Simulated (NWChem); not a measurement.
System meant: pyrazole (C$_{3}$H$_{4}$N$_{2}$); SMILES c1cn[nH]c1

Here is an NWChem input.

```
start job
memory heap 200 mb stack 900 mb global 1100 mb
geometry units angstroms noautoz
  C      0.034502     1.198460     0.000000
  C      1.123816     0.296436     0.000000
  N      0.722988    -0.974574     0.000000
  N     -0.624432    -0.890630     0.000000
  C     -1.084692     0.388163     0.000000
  H      0.060360     2.278291     0.000000
  H      2.182790     0.519742     0.000000
  H     -1.163677    -1.743201     0.000000
  H     -2.141540     0.614244     0.000000
end
basis spherical
  C library def2-svp
  N library def2-svp
  H library def2-svp
end
dft
  xc xpbe96 cpbe96
  iterations 4
  mulliken
end
task dft energy
```

End of the output:

```
    Atom       Charge   Shell Charges
 -----------   ------   -------------------------------------------------------
    1 C    6     6.09   1.96  0.60  0.31  1.92  1.20  0.09
    2 C    6     6.05   1.96  0.61  0.30  1.92  1.14  0.12
    3 N    7     7.12   1.97  0.82  0.50  2.19  1.55  0.08
    4 N    7     6.88   1.97  0.72  0.36  2.28  1.48  0.08
    5 C    6     6.01   1.96  0.60  0.30  1.91  1.12  0.12
    6 H    1     0.97   0.63  0.27  0.07
    7 H    1     0.98   0.64  0.27  0.07
    8 H    1     0.92   0.60  0.20  0.12
    9 H    1     0.97   0.63  0.27  0.07

 center of mass
 --------------
 x =  -0.00009587 y =  -0.05500021 z =   0.00000000

 moments of inertia (a.u.)
 ------------------
         192.079889310956           0.000000000000           0.000000000000
           0.000000000000         187.316444800155           0.000000000000
           0.000000000000           0.000000000000         379.396334111112

     Multipole analysis of the density
     ---------------------------------

     L   x y z        total         alpha         beta         nuclear
     -   - - -        -----         -----         ----         -------
     0   0 0 0     -0.000000    -18.000000    -18.000000     36.000000

     1   1 0 0     -0.674116     -0.337058     -0.337058     -0.000000
     1   0 1 0      0.671285      0.335643      0.335643      0.000000
     1   0 0 1     -0.000000     -0.000000     -0.000000      0.000000

     2   2 0 0    -16.183137    -65.528522    -65.528522    114.873906
     2   1 1 0      0.753971      0.371943      0.371943      0.010085
     2   1 0 1      0.000000      0.000000      0.000000      0.000000
     2   0 2 0    -22.535740    -66.083490    -66.083490    109.631239
     2   0 1 1      0.000000      0.000000      0.000000      0.000000
     2   0 0 2    -23.287148    -11.643574    -11.643574      0.000000

 ------------------------------------------------------------------------
 dft energy failed                                                                                  0
 ------------------------------------------------------------------------
 ------------------------------------------------------------------------
  current input line :
    24: task dft energy
 ------------------------------------------------------------------------
 ------------------------------------------------------------------------
 This type of error is most commonly associated with calculations not reaching convergence criteria
 ------------------------------------------------------------------------
 For more information see the NWChem manual at https://nwchemgit.github.io

0:dft energy failed:Received an Error in Communication
```

### Question
Find the fault in this run and fix the input.

### Answer
The run did not converge; its last values are not results. Cause: the SCF was allowed too few iterations. This input runs:
```
start job
memory heap 200 mb stack 900 mb global 1100 mb
geometry units angstroms noautoz
  C      0.034502     1.198460     0.000000
  C      1.123816     0.296436     0.000000
  N      0.722988    -0.974574     0.000000
  N     -0.624432    -0.890630     0.000000
  C     -1.084692     0.388163     0.000000
  H      0.060360     2.278291     0.000000
  H      2.182790     0.519742     0.000000
  H     -1.163677    -1.743201     0.000000
  H     -2.141540     0.614244     0.000000
end
basis spherical
  * library def2-svp
end
dft
  xc xpbe96 cpbe96
  iterations 150
  mulliken
end
task dft energy
```
It converges to -225.76988 Ha (PBE/def2-SVP).
